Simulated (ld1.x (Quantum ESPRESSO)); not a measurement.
# Pseudopotential generation for Th: ultrasoft, PBEsol

Do these settings give a usable potential? It is generated, then checked for transferability, scattering, ghosts and hardness.

Program: ld1.x (Quantum ESPRESSO) 7.5. Reference atom: PBEsol, scalar-relativistic, spherical and spin-unpolarised. All values are calculated.

### 1 Settings

The settings as typed:

| Quantity | Value |
| --- | --- |
| element | thorium (Th, Z = 90) |
| type | ultrasoft |
| frozen core | [Xe] 4f14 |
| valence charge | 22 |
| reference configuration | 5d10 5f0 6s2 6p6 6d2 7s2 7p0 |
| partial waves | 6s (bound): rcut 2.05, rcutus 2.30 bohr; 7s (bound): rcut 2.05, rcutus 2.30 bohr; 6p (bound): rcut 2.55, rcutus 3.10 bohr; 7p (bound, empty): rcut 2.55, rcutus 3.10 bohr; 5d (bound): rcut 1.20, rcutus 1.40 bohr; 6d (bound): rcut 1.20, rcutus 1.40 bohr; 5f (bound, empty): rcut 1.65, rcutus 2.05 bohr; 5f channel at 0.05 Ry: rcut 1.65, rcutus 2.05 bohr |
| local potential | all-electron potential smoothed inside 1.40 bohr (lloc = -1) |
| core correction | not asked for |
| augmentation charge | built from norm-conserving waves at rcut, not smoothed further |

An earlier all-electron run gives the scale for the radii.

All-electron outer shells of the reference configuration (PBEsol, scalar-relativistic, ld1.x):

```json
{"shell": "5s", "level (eV)": "-283.23", "outermost node (bohr)": "0.39", "outermost maximum (bohr)": "0.66"}
{"shell": "5p", "level (eV)": "-190.49", "outermost node (bohr)": "0.42", "outermost maximum (bohr)": "0.73"}
{"shell": "5d", "level (eV)": "-90.87", "outermost node (bohr)": "0.44", "outermost maximum (bohr)": "0.83"}
{"shell": "6s", "level (eV)": "-45.96", "outermost node (bohr)": "0.81", "outermost maximum (bohr)": "1.40"}
{"shell": "6p", "level (eV)": "-23.35", "outermost node (bohr)": "0.93", "outermost maximum (bohr)": "1.67"}
{"shell": "7s", "level (eV)": "-4.45", "outermost node (bohr)": "1.82", "outermost maximum (bohr)": "3.53"}
{"shell": "5f", "level (eV)": "-3.84", "outermost node (bohr)": "0.46", "outermost maximum (bohr)": "1.15"}
{"shell": "6d", "level (eV)": "-3.10", "outermost node (bohr)": "1.13", "outermost maximum (bohr)": "2.43"}
{"shell": "7p", "level (eV)": "-1.23", "outermost node (bohr)": "2.27", "outermost maximum (bohr)": "4.83"}
```

### 2 The generation run

Contents of Th.in:

```
 &input
   title='Th', zed=90., rel=1, dft='PBESOL', iswitch=3,
   config='[Rn] 5f0 6d2 7s2 7p0',
   nld=4, rlderiv=3.35, eminld=-9.0, emaxld=5.0, deld=0.04
 /
 &inputp
   pseudotype=3, tm=.true., lloc=-1, rcloc=1.40,
   nlcc=.false.,
   file_pseudopw='Th.UPF', file_wfcaegen='ae.wfc', file_wfcncgen='nc.wfc', file_beta='beta', file_chi='chi', file_wfcusgen='us.wfc'
 /
8
6S  1  0   2.00   0.00  2.05  2.30  0.0
7S  2  0   2.00   0.00  2.05  2.30  0.0
6P  2  1   6.00   0.00  2.55  3.10  0.0
7P  3  1   0.00   0.00  2.55  3.10  0.0
5D  3  2  10.00   0.00  1.20  1.40  0.0
6D  4  2   2.00   0.00  1.20  1.40  0.0
5F  4  3   0.00   0.00  1.65  2.05  0.0
5F  4  3   0.00   0.05  1.65  2.05  0.0
 &test
   configts(1)='5d10 5f0 6s2 6p6 6d2 7s2 7p0'
 /
```

On the command line:

```sh
$ ld1.x < Th.in > Th.out
```

What the program wrote to Th.out (without the banner and most projector matrices):

```text
     Program LD1 v.7.5
     --------------------------- All-electron run ----------------------------

     Th
     scalar relativistic calculation

     atomic number is 90.00
     dft =PBESOL   lsd =0 sic =0 latt =0  beta=0.20 tr2=1.0E-14
     Exchange-correlation= PBESOL
                           (   1   4  10   8   0   0   0)
     mesh =1289 r(mesh) =  99.50325 a.u. xmin = -7.00 dx = 0.01250
     1 Ry =  13.60569312 eV, c = 137.03599908

     n l     nl                  e(Ry)          e(Ha)          e(eV)
     1 0     1S 1( 2.00)     -8086.9068     -4043.4534   -110027.9727
     2 0     2S 1( 2.00)     -1499.5987      -749.7993    -20403.0791
     2 1     2P 1( 6.00)     -1254.4342      -627.2171    -17067.4473
     3 0     3S 1( 2.00)      -375.8344      -187.9172     -5113.4872
     3 1     3P 1( 6.00)      -307.4236      -153.7118     -4182.7110
     4 0     4S 1( 2.00)       -94.4668       -47.2334     -1285.2857
     4 1     4P 1( 6.00)       -72.1101       -36.0551      -981.1081
     3 2     3D 1(10.00)      -246.2115      -123.1057     -3349.8781
     5 0     5S 1( 2.00)       -20.8172       -10.4086      -283.2325
     5 1     5P 1( 6.00)       -14.0008        -7.0004      -190.4900
     4 2     4D 1(10.00)       -48.9815       -24.4908      -666.4275
     6 0     6S 1( 2.00)        -3.3777        -1.6888       -45.9557
     5 2     5D 1(10.00)        -6.6788        -3.3394       -90.8691
     4 3     4F 1(14.00)       -24.2129       -12.1065      -329.4336
     6 1     6P 1( 6.00)        -1.7161        -0.8581       -23.3489
     5 3     5F 1( 0.00)        -0.2821        -0.1411        -3.8384
     6 2     6D 1( 2.00)        -0.2280        -0.1140        -3.1025
     7 0     7S 1( 2.00)        -0.3269        -0.1634        -4.4474
     7 1     7P 1( 0.00)        -0.0903        -0.0451        -1.2283

     final scf error:  4.1E-15 reached in  27 iterations

     Etot =  -52882.097885 Ry,  -26441.048942 Ha, -719497.595521 eV

     Ekin =   61710.313334 Ry,   30855.156667 Ha,  839611.585741 eV
     Encl = -133445.651420 Ry,  -66722.825710 Ha,-1815620.581815 eV
     Eh   =   19747.078506 Ry,    9873.539253 Ha,  268672.690233 eV
     Exc  =    -893.838305 Ry,    -446.919153 Ha,  -12161.289681 eV

     normalization and overlap integrals

     s(1S/1S) =  1.000000  <r> =   0.0141  <r2> =    0.0003  r(max) =   0.0084
     s(2S/2S) =  1.000000  <r> =   0.0592  <r2> =    0.0042  r(max) =   0.0498
     s(2P/2P) =  1.000000  <r> =   0.0549  <r2> =    0.0037  r(max) =   0.0423
     s(3S/3S) =  1.000000  <r> =   0.1527  <r2> =    0.0267  r(max) =   0.1405
     s(3P/3P) =  1.000000  <r> =   0.1565  <r2> =    0.0284  r(max) =   0.1441
     s(4S/4S) =  1.000000  <r> =   0.3317  <r2> =    0.1241  r(max) =   0.3167
     s(4P/4P) =  1.000000  <r> =   0.3566  <r2> =    0.1443  r(max) =   0.3371
     s(3D/3D) =  1.000000  <r> =   0.1422  <r2> =    0.0236  r(max) =   0.1165
     s(5S/5S) =  1.000000  <r> =   0.6970  <r2> =    0.5429  r(max) =   0.6621
     s(5P/5P) =  1.000000  <r> =   0.7849  <r2> =    0.6911  r(max) =   0.7318
     s(4D/4D) =  1.000000  <r> =   0.3708  <r2> =    0.1582  r(max) =   0.3371
     s(6S/6S) =  1.000000  <r> =   1.5330  <r2> =    2.6230  r(max) =   1.4017
     s(5D/5D) =  1.000000  <r> =   0.9289  <r2> =    0.9799  r(max) =   0.8292
     s(4F/4F) =  1.000000  <r> =   0.3703  <r2> =    0.1610  r(max) =   0.2975
     s(6P/6P) =  1.000000  <r> =   1.8770  <r2> =    3.9612  r(max) =   1.6698
     s(5F/5F) =  1.000000  <r> =   1.6003  <r2> =    3.2146  r(max) =   1.1476
     s(6D/6D) =  1.000000  <r> =   3.1439  <r2> =   11.6693  r(max) =   2.4295
     s(7S/7S) =  1.000000  <r> =   4.0449  <r2> =   18.4394  r(max) =   3.5349
     s(7P/7P) =  1.000000  <r> =   5.9025  <r2> =   40.0019  r(max) =   4.8317

     ------------------------ End of All-electron run ------------------------

     --------------------- Generating US pseudopotential ---------------------

      Generating local potential from pseudized AE potential:
      Matching radius rcloc =   1.4000

      Local pseudo, rcloc= 1.384 Estimated cut-off energy=    12.92 Ry

      Wfc   6S  rcut= 2.065  Using Troullier-Martins method
      Wfc-us  6S rcutus= 2.282  Estimated cut-off energy=    10.53 Ry

      Wfc   7S  rcut= 2.065  Using Troullier-Martins method
      Wfc-us  7S rcutus= 2.282  Estimated cut-off energy=    20.71 Ry

      Wfc   6P  rcut= 2.522  Using Troullier-Martins method
      Wfc-us  6P rcutus= 3.081  Estimated cut-off energy=     9.17 Ry

      Wfc   7P  rcut= 2.522  Using Troullier-Martins method
      Wfc-us  7P rcutus= 3.081  Estimated cut-off energy=    17.01 Ry

      Wfc   5D  rcut= 1.191  Using Troullier-Martins method
      Wfc-us  5D rcutus= 1.384  Estimated cut-off energy=    63.60 Ry

      Wfc   6D  rcut= 1.191  Using Troullier-Martins method
      Wfc-us  6D rcutus= 1.384  Estimated cut-off energy=   109.73 Ry

      Wfc   5F  rcut= 1.649  Using Troullier-Martins method
      Wfc-us  5F rcutus= 2.065  Estimated cut-off energy=    37.18 Ry

      Wfc   5F  rcut= 1.649  Using Troullier-Martins method
      Wfc-us  5F rcutus= 2.065  Estimated cut-off energy=    39.79 Ry

     ------------------- End of pseudopotential generation -------------------

     [... the all-electron block is printed once more ...]


     Computing logarithmic derivative in   3.34163

       Warning: n=2, l=1 expected 0 nodes, found 1
       Setting wfc to zero for this iteration
       (This warning will only be printed once per wavefunction)

     Message from routine run_pseudo:
     Warning: convergence not achieved
     Computing logarithmic derivative in   3.34163
     Computing the partial wave expansion
     R is outside the sphere for l=    0 j= 0.00
     R is outside the sphere for l=    0 j= 0.00
     R is outside the sphere for l=    1 j= 0.00
     R is outside the sphere for l=    1 j= 0.00
     R is outside the sphere for l=    2 j= 0.00
     R is outside the sphere for l=    2 j= 0.00
     R is outside the sphere for l=    3 j= 0.00
     R is outside the sphere for l=    3 j= 0.00

     ---------------------- Testing the pseudopotential ----------------------

     Th
     scalar relativistic calculation

     atomic number is 90.00   valence charge is 22.00
     dft =PBESOL   lsd =0 sic =0 latt =0  beta=0.20 tr2=1.0E-14
     mesh =1289 r(mesh) =  99.50325 xmin = -7.00 dx = 0.01250

     n l     nl             e AE (Ry)        e PS (Ry)    De AE-PS (Ry)
     3 2     5D   1(10.00)       -6.67876       -7.06423        0.38547  !
     4 3     5F   1( 0.00)       -0.28212       -0.36675        0.08463  !
     1 0     6S   1( 2.00)       -3.37768       -3.63678        0.25910  !
     2 1     6P   1( 6.00)       -1.71611       -1.93284        0.21673  !
     4 2     6D   1( 2.00)       -0.22803       -0.21172       -0.01631  !
     2 0     7S   1( 2.00)       -0.32688       -0.31216       -0.01472  !
     3 1     7P   1( 0.00)       -0.09028       -0.09328        0.00300

     eps = 2.2E-11  iter =201

     Etot =  -52882.097885 Ry,  -26441.048942 Ha, -719497.595521 eV
     Etotps =  -352.690259 Ry,    -176.345130 Ha,   -4798.595433 eV

     Ekin =     117.370491 Ry,      58.685245 Ha,    1596.906879 eV
     Encl =    -744.004101 Ry,    -372.002050 Ha,  -10122.691476 eV
     Ehrt =     270.444228 Ry,     135.222114 Ha,    3679.581168 eV
     Ecxc =     -26.831056 Ry,     -13.415528 Ha,    -365.055113 eV
     Epseu=      30.330179 Ry,      15.165090 Ha,     412.663108 eV

     ---------------------- End of pseudopotential test ----------------------
```

Wall time 12 s (1 thread of Neoverse-V1, shared host). This counts the later configuration tests of the new file too.

Partial waves on a coarse radial grid (AE all-electron, PS pseudo):

```csv
r (bohr),7s AE,7s PS
0.155,0.0309,-0.1523
0.310,-0.0928,-0.2900
0.465,0.1396,-0.4002
0.620,0.1663,-0.4740
0.775,0.0181,-0.5070
0.930,-0.1502,-0.4994
1.085,-0.2574,-0.4558
1.240,-0.2876,-0.3832
1.395,-0.2540,-0.2903
1.550,-0.1777,-0.1854
1.705,-0.0780,-0.0757
1.860,0.0299,0.0331
2.015,0.1358,0.1372
2.170,0.2332,0.2333
2.325,0.3187,0.3187
2.480,0.3909,0.3909
2.635,0.4497,0.4497
2.790,0.4960,0.4960
2.945,0.5306,0.5306
3.100,0.5550,0.5550
3.255,0.5703,0.5703
3.410,0.5780,0.5780
3.565,0.5791,0.5791
3.720,0.5747,0.5747
3.875,0.5657,0.5657
4.030,0.5530,0.5530
```

[end of part 1 of 2]
